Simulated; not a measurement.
# C4HF7O2: geometry at several levels

Wanted for C4HF7O2: geometry at several levels.

Computed with an electronic-structure code (the levels named in each step, unless a step's input says otherwise).

## Step 1: Starting point

Bond lengths: O1–C2 1.188 Å, C2–O3 1.314 Å, C2–C4 1.564 Å, C4–F5 1.347 Å, C4–F6 1.344 Å, C4–C7 1.556 Å, C7–F8 1.347 Å, C7–F9 1.345 Å, C7–C10 1.558 Å, C10–F11 1.327 Å, C10–F12 1.328 Å, C10–F13 1.329 Å, O3–H14 0.973 Å. Angles (14 of 22 angles, heavy atoms first): O1–C2–O3 127.6°, O1–C2–C4 122.8°, O3–C2–C4 109.5°, C2–C4–F5 111.0°, C2–C4–F6 110.1°, C2–C4–C7 110.0°, F5–C4–F6 107.1°, F5–C4–C7 109.3°, F6–C4–C7 109.2°, C4–C7–F8 109.5°, C4–C7–F9 109.3°, C4–C7–C10 114.1°, F8–C7–F9 106.8°, F8–C7–C10 108.2°.

Structure file:

```xyz
14

O     2.7229    0.1345   -1.3892
C     2.2091   -0.1568   -0.3584
O     2.7395   -0.1128    0.8430
C     0.7261   -0.6426   -0.2582
F     0.5931   -1.5997    0.6807
F     0.3351   -1.1789   -1.4271
C    -0.2042    0.5548    0.0919
F     0.2165    1.1310    1.2348
F    -0.1097    1.4876   -0.8729
C    -1.7033    0.1676    0.2648
F    -2.1904   -0.3937   -0.8342
F    -1.8660   -0.6804    1.2737
F    -2.4228    1.2543    0.5253
H     3.6639    0.1912    0.8272
```

## Step 2: A rough first relaxation, PBE-D4/def2-SVP

This run stands in another session on the same molecule. It ended at:

```xyz
14

O     2.7251    0.1289   -1.3944
C     2.2051   -0.1620   -0.3443
O     2.7803   -0.1164    0.8679
C     0.7289   -0.6423   -0.2366
F     0.6101   -1.5998    0.7196
F     0.3639   -1.1595   -1.4303
C    -0.2216    0.5429    0.1129
F     0.1831    1.0874    1.2880
F    -0.1066    1.4738   -0.8661
C    -1.7296    0.1723    0.2558
F    -2.1888   -0.3881   -0.8728
F    -1.9085   -0.6806    1.2753
F    -2.4298    1.2922    0.5001
H     3.6981    0.2072    0.7263
```

## Step 3: Relaxation, HF/STO-3G

input.yaml reads:

```yaml
crystal:
  periodic: [false, false, false]
  atoms:
    - { symbol: O, position_ang: [2.7251059, 0.12891439, -1.39435963] }
    - { symbol: C, position_ang: [2.20507721, -0.16198139, -0.34426022] }
    - { symbol: O, position_ang: [2.78027359, -0.11640898, 0.86787681] }
    - { symbol: C, position_ang: [0.7289219, -0.64226191, -0.23659093] }
    - { symbol: F, position_ang: [0.61012146, -1.59981489, 0.71962694] }
    - { symbol: F, position_ang: [0.36387568, -1.15953958, -1.43025257] }
    - { symbol: C, position_ang: [-0.2216198, 0.54293724, 0.11288066] }
    - { symbol: F, position_ang: [0.18311584, 1.08743318, 1.28802295] }
    - { symbol: F, position_ang: [-0.1065664, 1.47381436, -0.86612982] }
    - { symbol: C, position_ang: [-1.7295568, 0.17227923, 0.2558269] }
    - { symbol: F, position_ang: [-2.18875447, -0.38808932, -0.87279694] }
    - { symbol: F, position_ang: [-1.90848228, -0.68055408, 1.27527723] }
    - { symbol: F, position_ang: [-2.42981208, 1.29220556, 0.50009696] }
    - { symbol: H, position_ang: [3.69810026, 0.20724619, 0.72626165] }
basis:
  gaussian: { orbitals: STO-3G }
hamiltonian:
  xc: hf
relax:
  f_tol: 0.004
  max_steps: 150
```

Command:

```bash
$ dft run input.yaml --threads 4 --pin off --max-ram 10240MiB --backend cpu --events-out ev --progress --plain --runs-dir out
```

The program printed:

```text
Warning: RAYON_NUM_THREADS=4 ignored (pool sized by the plan → 4); use --threads N
The last accepted step is kept in <dir> (removed where the run ends without a failure and the disk answers)
Engine: dft, x86_64-unknown-linux-gnu
Functional definition: HF
  exchange = exact_x
  correlation = 0
1049 factors; integrals over basis functions are off by at most 1.2e-5 eV
mean field evaluation 1: about -26761.5939 eV, gradient 7.3e1 eV
mean field evaluation 2: about -26762.0951 eV, gradient 7.3e1 eV
mean field evaluation 4: about -26779.6366 eV, gradient 7.2e0 eV
mean field evaluation 8: about -26779.8964 eV, gradient 2.5e-1 eV
mean field -26779.89688061 eV, -984.1430582962 hartree, gradient 1.5e-5 eV, S^2 0.000000; 0 other end points of the search recorded, 0 dependent functions left out
the calculation of the forces begins
reference -26779.89688061 eV, -984.1430582962 hartree; 52, 52 occupied and 14, 14 virtual orbitals, 1049 factors
relax step   1: F+E_penalty+E_count = -26779.89688061 eV  Δ(F+E_penalty+E_count) = +0.000e0 eV  max|allowed force component| = 1.993e0 eV/Å  Δτ_max = 0.0000 Å  (32 SCF iters, accepted)
these checks for a lower state are left out or cut short: starts, cluster_reference, orbital_swaps, neighbouring_geometries, increment
1049 factors; integrals over basis functions are off by at most 1.2e-5 eV
mean field -26780.20096278 eV, -984.1542331102 hartree, gradient 1.9e-5 eV, S^2 0.000000; 0 other end points of the search recorded, 0 dependent functions left out
the calculation of the forces begins
reference -26780.20096278 eV, -984.1542331102 hartree; 52, 52 occupied and 14, 14 virtual orbitals, 1049 factors
relax step   2: F+E_penalty+E_count = -26780.20096278 eV  Δ(F+E_penalty+E_count) = -3.041e-1 eV  max|allowed force component| = 8.450e-1 eV/Å  Δτ_max = 0.0589 Å  (30 SCF iters, accepted)
these checks for a lower state are left out or cut short: starts, cluster_reference, orbital_swaps, neighbouring_geometries, increment
1049 factors; integrals over basis functions are off by at most 1.2e-5 eV
mean field evaluation 16: about -26779.5091 eV, gradient 3.2e0 eV
mean field -26780.21665374 eV, -984.1548097421 hartree, gradient 1.9e-5 eV, S^2 0.000000; 0 other end points of the search recorded, 0 dependent functions left out
the calculation of the forces begins
reference -26780.21665374 eV, -984.1548097421 hartree; 52, 52 occupied and 14, 14 virtual orbitals, 1049 factors
relax step   3: F+E_penalty+E_count = -26780.21665374 eV  Δ(F+E_penalty+E_count) = -1.569e-2 eV  max|allowed force component| = 4.462e-1 eV/Å  Δτ_max = 0.0521 Å  (29 SCF iters, accepted)
[... from here on, the SCF cycles and remarks between the steps are left out ...]
relax step   4: F+E_penalty+E_count = -26780.22514329 eV  Δ(F+E_penalty+E_count) = -8.490e-3 eV  max|allowed force component| = 8.863e-2 eV/Å  Δτ_max = 0.0285 Å  (30 SCF iters, accepted)
relax step   5: F+E_penalty+E_count = -26780.22632932 eV  Δ(F+E_penalty+E_count) = -1.186e-3 eV  max|allowed force component| = 5.028e-2 eV/Å  Δτ_max = 0.0066 Å  (30 SCF iters, accepted)
relax step   6: F+E_penalty+E_count = -26780.22699478 eV  Δ(F+E_penalty+E_count) = -6.655e-4 eV  max|allowed force component| = 1.494e-2 eV/Å  Δτ_max = 0.0118 Å  (30 SCF iters, accepted)
relax step   7: F+E_penalty+E_count = -26780.22708365 eV  Δ(F+E_penalty+E_count) = -8.887e-5 eV  max|allowed force component| = 3.230e-2 eV/Å  Δτ_max = 0.0095 Å  (31 SCF iters, accepted)
relax step   8: F+E_penalty+E_count = -26780.22722620 eV  Δ(F+E_penalty+E_count) = -1.425e-4 eV  max|allowed force component| = 2.417e-2 eV/Å  Δτ_max = 0.0170 Å  (30 SCF iters, accepted)
relax step   9: F+E_penalty+E_count = -26780.22740035 eV  Δ(F+E_penalty+E_count) = -1.742e-4 eV  max|allowed force component| = 4.298e-2 eV/Å  Δτ_max = 0.0316 Å  (30 SCF iters, accepted)
relax step  10: F+E_penalty+E_count = -26780.22755422 eV  Δ(F+E_penalty+E_count) = -1.539e-4 eV  max|allowed force component| = 6.723e-2 eV/Å  Δτ_max = 0.0256 Å  (31 SCF iters, accepted)
relax step  11: F+E_penalty+E_count = -26780.22769472 eV  Δ(F+E_penalty+E_count) = -1.405e-4 eV  max|allowed force component| = 5.842e-2 eV/Å  Δτ_max = 0.0210 Å  (31 SCF iters, accepted)
relax step  12: F+E_penalty+E_count = -26780.22755449 eV  Δ(F+E_penalty+E_count) = +1.402e-4 eV  max|allowed force component| = 8.590e-2 eV/Å  Δτ_max = 0.0255 Å  (31 SCF iters, rejected (line search))
relax step  13: F+E_penalty+E_count = -26780.22777865 eV  Δ(F+E_penalty+E_count) = -8.394e-5 eV  max|allowed force component| = 2.543e-2 eV/Å  Δτ_max = 0.0124 Å  (31 SCF iters, accepted)
relax step  14: F+E_penalty+E_count = -26780.22782295 eV  Δ(F+E_penalty+E_count) = -4.430e-5 eV  max|allowed force component| = 1.127e-2 eV/Å  Δτ_max = 0.0118 Å  (30 SCF iters, accepted)
relax step  15: F+E_penalty+E_count = -26780.22785723 eV  Δ(F+E_penalty+E_count) = -3.428e-5 eV  max|allowed force component| = 8.401e-3 eV/Å  Δτ_max = 0.0096 Å  (31 SCF iters, accepted)
relax step  16: F+E_penalty+E_count = -26780.22739120 eV  Δ(F+E_penalty+E_count) = +4.660e-4 eV  max|allowed force component| = 2.733e-1 eV/Å  Δτ_max = 0.0946 Å  (37 SCF iters, rejected (line search))
relax step  17: F+E_penalty+E_count = -26780.22366962 eV  Δ(F+E_penalty+E_count) = +4.188e-3 eV  max|allowed force component| = 1.901e-1 eV/Å  Δτ_max = 0.0473 Å  (30 SCF iters, rejected (line search))
relax step  18: F+E_penalty+E_count = -26780.22798683 eV  Δ(F+E_penalty+E_count) = -1.296e-4 eV  max|allowed force component| = 5.495e-3 eV/Å  Δτ_max = 0.0234 Å  (31 SCF iters, accepted)
relax step  19: F+E_penalty+E_count = -26780.22703674 eV  Δ(F+E_penalty+E_count) = +9.501e-4 eV  max|allowed force component| = 3.432e-1 eV/Å  Δτ_max = 0.0969 Å  (35 SCF iters, rejected (line search))
relax step  20: F+E_penalty+E_count = -26780.22799296 eV  Δ(F+E_penalty+E_count) = -6.125e-6 eV  max|allowed force component| = 2.783e-2 eV/Å  Δτ_max = 0.0064 Å  (30 SCF iters, accepted)
relax step  21: F+E_penalty+E_count = -26780.22825703 eV  Δ(F+E_penalty+E_count) = -2.641e-4 eV  max|allowed force component| = 6.547e-2 eV/Å  Δτ_max = 0.0327 Å  (31 SCF iters, accepted)
relax step  22: F+E_penalty+E_count = -26780.22791094 eV  Δ(F+E_penalty+E_count) = +3.461e-4 eV  max|allowed force component| = 2.891e-1 eV/Å  Δτ_max = 0.0730 Å  (37 SCF iters, rejected (line search))
relax step  23: F+E_penalty+E_count = -26780.22865685 eV  Δ(F+E_penalty+E_count) = -3.998e-4 eV  max|allowed force component| = 8.960e-2 eV/Å  Δτ_max = 0.0349 Å  (31 SCF iters, accepted)
relax step  24: F+E_penalty+E_count = -26780.22920632 eV  Δ(F+E_penalty+E_count) = -5.495e-4 eV  max|allowed force component| = 8.660e-2 eV/Å  Δτ_max = 0.0361 Å  (31 SCF iters, accepted)
relax step  25: F+E_penalty+E_count = -26780.23017082 eV  Δ(F+E_penalty+E_count) = -9.645e-4 eV  max|allowed force component| = 1.008e-1 eV/Å  Δτ_max = 0.0544 Å  (30 SCF iters, accepted)
relax step  26: F+E_penalty+E_count = -26780.23103832 eV  Δ(F+E_penalty+E_count) = -8.675e-4 eV  max|allowed force component| = 2.288e-1 eV/Å  Δτ_max = 0.0821 Å  (37 SCF iters, accepted)
relax step  27: F+E_penalty+E_count = -26780.23232228 eV  Δ(F+E_penalty+E_count) = -1.284e-3 eV  max|allowed force component| = 1.796e-1 eV/Å  Δτ_max = 0.0207 Å  (31 SCF iters, accepted)
relax step  28: F+E_penalty+E_count = -26780.23580180 eV  Δ(F+E_penalty+E_count) = -3.480e-3 eV  max|allowed force component| = 1.440e-1 eV/Å  Δτ_max = 0.0935 Å  (37 SCF iters, accepted)
relax step  29: F+E_penalty+E_count = -26780.22773892 eV  Δ(F+E_penalty+E_count) = +8.063e-3 eV  max|allowed force component| = 7.273e-1 eV/Å  Δτ_max = 0.1876 Å  (35 SCF iters, rejected (line search))
relax step  30: F+E_penalty+E_count = -26780.23823247 eV  Δ(F+E_penalty+E_count) = -2.431e-3 eV  max|allowed force component| = 3.862e-1 eV/Å  Δτ_max = 0.0938 Å  (37 SCF iters, accepted)
relax step  31: F+E_penalty+E_count = -26780.24197153 eV  Δ(F+E_penalty+E_count) = -3.739e-3 eV  max|allowed force component| = 1.963e-1 eV/Å  Δτ_max = 0.0724 Å  (37 SCF iters, accepted)
relax step  32: F+E_penalty+E_count = -26780.24437876 eV  Δ(F+E_penalty+E_count) = -2.407e-3 eV  max|allowed force component| = 2.419e-1 eV/Å  Δτ_max = 0.0661 Å  (30 SCF iters, accepted)
relax step  33: F+E_penalty+E_count = -26780.24659274 eV  Δ(F+E_penalty+E_count) = -2.214e-3 eV  max|allowed force component| = 1.627e-1 eV/Å  Δτ_max = 0.0375 Å  (31 SCF iters, accepted)
relax step  34: F+E_penalty+E_count = -26780.24913549 eV  Δ(F+E_penalty+E_count) = -2.543e-3 eV  max|allowed force component| = 1.034e-1 eV/Å  Δτ_max = 0.0820 Å  (37 SCF iters, accepted)
relax step  35: F+E_penalty+E_count = -26780.24813548 eV  Δ(F+E_penalty+E_count) = +1.000e-3 eV  max|allowed force component| = 2.126e-1 eV/Å  Δτ_max = 0.0933 Å  (37 SCF iters, rejected (line search))
relax step  36: F+E_penalty+E_count = -26780.25003187 eV  Δ(F+E_penalty+E_count) = -8.964e-4 eV  max|allowed force component| = 4.008e-2 eV/Å  Δτ_max = 0.0336 Å  (30 SCF iters, accepted)
relax step  37: F+E_penalty+E_count = -26780.25067548 eV  Δ(F+E_penalty+E_count) = -6.436e-4 eV  max|allowed force component| = 3.062e-2 eV/Å  Δτ_max = 0.0420 Å  (31 SCF iters, accepted)
relax step  38: F+E_penalty+E_count = -26780.25080833 eV  Δ(F+E_penalty+E_count) = -1.328e-4 eV  max|allowed force component| = 1.322e-2 eV/Å  Δτ_max = 0.0195 Å  (31 SCF iters, accepted)
relax step  39: F+E_penalty+E_count = -26780.25084750 eV  Δ(F+E_penalty+E_count) = -3.917e-5 eV  max|allowed force component| = 1.060e-2 eV/Å  Δτ_max = 0.0084 Å  (31 SCF iters, accepted)
relax step  40: F+E_penalty+E_count = -26780.25088289 eV  Δ(F+E_penalty+E_count) = -3.539e-5 eV  max|allowed force component| = 1.948e-2 eV/Å  Δτ_max = 0.0101 Å  (30 SCF iters, accepted)
relax step  41: F+E_penalty+E_count = -26780.25091852 eV  Δ(F+E_penalty+E_count) = -3.563e-5 eV  max|allowed force component| = 1.367e-2 eV/Å  Δτ_max = 0.0094 Å  (30 SCF iters, accepted)
relax step  42: F+E_penalty+E_count = -26780.25093183 eV  Δ(F+E_penalty+E_count) = -1.331e-5 eV  max|allowed force component| = 1.905e-2 eV/Å  Δτ_max = 0.0080 Å  (30 SCF iters, accepted)
these checks for a lower state are left out or cut short: starts, cluster_reference, orbital_swaps, neighbouring_geometries, increment
1050 factors; integrals over basis functions are off by at most 1.8e-5 eV
mean field -26780.25094403 eV, -984.1560698871 hartree, gradient 1.3e-5 eV, S^2 0.000000; 0 other end points of the search recorded, 0 dependent functions left out
the calculation of the forces begins
reference -26780.25094403 eV, -984.1560698871 hartree; 52, 52 occupied and 14, 14 virtual orbitals, 1050 factors
relax step  43: F+E_penalty+E_count = -26780.25094403 eV  Δ(F+E_penalty+E_count) = -1.220e-5 eV  max|allowed force component| = 3.245e-3 eV/Å  Δτ_max = 0.0036 Å  (30 SCF iters, accepted)
1050 factors; integrals over basis functions are off by at most 1.8e-5 eV
mean field -26780.25094403 eV, -984.1560698871 hartree, gradient 1.4e-5 eV, S^2 0.000000; 1 other end points of the search recorded, 0 dependent functions left out
the calculation of the forces begins
reference -26780.25094403 eV, -984.1560698871 hartree; 52, 52 occupied and 14, 14 virtual orbitals, 1050 factors
Total energy: -26780.25094403 eV, -984.1560698871 hartree
Atom 0 at     2.727092    -0.550004    -1.474706 Å, force     0.000990     0.000462     0.000122 eV/Å
Atom 1 at     2.181228    -0.299270    -0.420132 Å, force    -0.001250     0.001000     0.002131 eV/Å
Atom 2 at     2.757652     0.429886     0.606615 Å, force    -0.003245    -0.002039    -0.001574 eV/Å
Atom 3 at     0.718913    -0.747417    -0.022162 Å, force     0.000565    -0.001121    -0.000792 eV/Å
Atom 4 at     0.752329    -1.568086     1.083935 Å, force    -0.000006     0.000117    -0.000271 eV/Å
Atom 5 at     0.150209    -1.442331    -1.063551 Å, force     0.000545     0.000381     0.000985 eV/Å
Atom 6 at    -0.168538     0.545613     0.320493 Å, force    -0.000571     0.000752     0.000104 eV/Å
Atom 7 at     0.033977     0.909396     1.630352 Å, force    -0.000016     0.000067    -0.000420 eV/Å
Atom 8 at     0.201260     1.594019    -0.490021 Å, force     0.000444     0.000058     0.000351 eV/Å
Atom 9 at    -1.732875     0.223021     0.088902 Å, force    -0.000389     0.000234    -0.000251 eV/Å
Atom 10 at    -2.028187     0.271524    -1.248039 Å, force     0.000078    -0.000237     0.000829 eV/Å
Atom 11 at    -2.039052    -1.024188     0.566323 Å, force     0.000087     0.000362    -0.000186 eV/Å
Atom 12 at    -2.504857     1.146168     0.744740 Å, force     0.000689    -0.000546    -0.000269 eV/Å
Atom 13 at     3.660648     0.667850     0.278731 Å, force     0.002079     0.000511    -0.000758 eV/Å
Dipole moment:     0.263334     0.126006     0.067029 e Å
```

It took 41 s on 4 threads of Intel Xeon 6975P-C (Granite Rapids), shared host; peak memory 0.2 GiB.

Step by step:

```
step  energy from step 1 (eV)  largest force component (eV/Å)
   1                   0.0000                          1.9926
   2                  -0.3041                          0.8450
   3                  -0.3198                          0.4462
   4                  -0.3283                          0.0886
   5                  -0.3294                          0.0503
   6                  -0.3301                          0.0149
   7                  -0.3302                          0.0323
   8                  -0.3303                          0.0242
   9                  -0.3305                          0.0430
  10                  -0.3307                          0.0672
  11                  -0.3308                          0.0584
  12                  -0.3307                          0.0859
  13                  -0.3309                          0.0254
  14                  -0.3309                          0.0113
  15                  -0.3310                          0.0084
  16                  -0.3305                          0.2733
  17                  -0.3268                          0.1901
  18                  -0.3311                          0.0055
  19                  -0.3302                          0.3432
  20                  -0.3311                          0.0278
  21                  -0.3314                          0.0655
  22                  -0.3310                          0.2891
  23                  -0.3318                          0.0896
  24                  -0.3323                          0.0866
  25                  -0.3333                          0.1008
  26                  -0.3342                          0.2288
  27                  -0.3354                          0.1796
  28                  -0.3389                          0.1440
  29                  -0.3309                          0.7273
  30                  -0.3414                          0.3862
  31                  -0.3451                          0.1963
  32                  -0.3475                          0.2419
  33                  -0.3497                          0.1627
  34                  -0.3523                          0.1034
  35                  -0.3513                          0.2126
  36                  -0.3532                          0.0401
  37                  -0.3538                          0.0306
  38                  -0.3539                          0.0132
  39                  -0.3540                          0.0106
  40                  -0.3540                          0.0195
  41                  -0.3540                          0.0137
  42                  -0.3541                          0.0191
  43                  -0.3541                          0.0032
```

Step 1 is the start. Steps 12, 16, 17, 19, 22, 29, 35 were tried and not accepted.

Before: Bond lengths: O1–C2 1.207 Å, C2–O3 1.342 Å, C2–C4 1.556 Å, C4–F5 1.358 Å, C4–F6 1.351 Å, C4–C7 1.559 Å, C7–F8 1.357 Å, C7–F9 1.356 Å, C7–C10 1.559 Å, C10–F11 1.341 Å, C10–F12 1.341 Å, C10–F13 1.343 Å, O3–H14 0.983 Å. Angles (14 of 22 angles, heavy atoms first): O1–C2–O3 126.3°, O1–C2–C4 122.9°, O3–C2–C4 110.8°, C2–C4–F5 110.4°, C2–C4–F6 108.3°, C2–C4–C7 111.1°, F5–C4–F6 109.2°, F5–C4–C7 109.0°, F6–C4–C7 108.9°, C4–C7–F8 108.5°, C4–C7–F9 108.0°, C4–C7–C10 115.4°, F8–C7–F9 108.9°, F8–C7–C10 107.7°.

After: Bond lengths: O1–C2 1.214 Å, C2–O3 1.385 Å, C2–C4 1.580 Å, C4–F5 1.378 Å, C4–F6 1.375 Å, C4–C7 1.605 Å, C7–F8 1.374 Å, C7–F9 1.376 Å, C7–C10 1.614 Å, C10–F11 1.370 Å, C10–F12 1.370 Å, C10–F13 1.371 Å, O3–H14 0.990 Å. Angles (14 of 22 angles, heavy atoms first): O1–C2–O3 124.5°, O1–C2–C4 125.2°, O3–C2–C4 110.3°, C2–C4–F5 110.4°, C2–C4–F6 109.6°, C2–C4–C7 109.7°, F5–C4–F6 108.5°, F5–C4–C7 108.8°, F6–C4–C7 109.9°, C4–C7–F8 109.6°, C4–C7–F9 109.8°, C4–C7–C10 110.1°, F8–C7–F9 108.7°, F8–C7–C10 109.4°.

(Continued in part 2 of 3.)
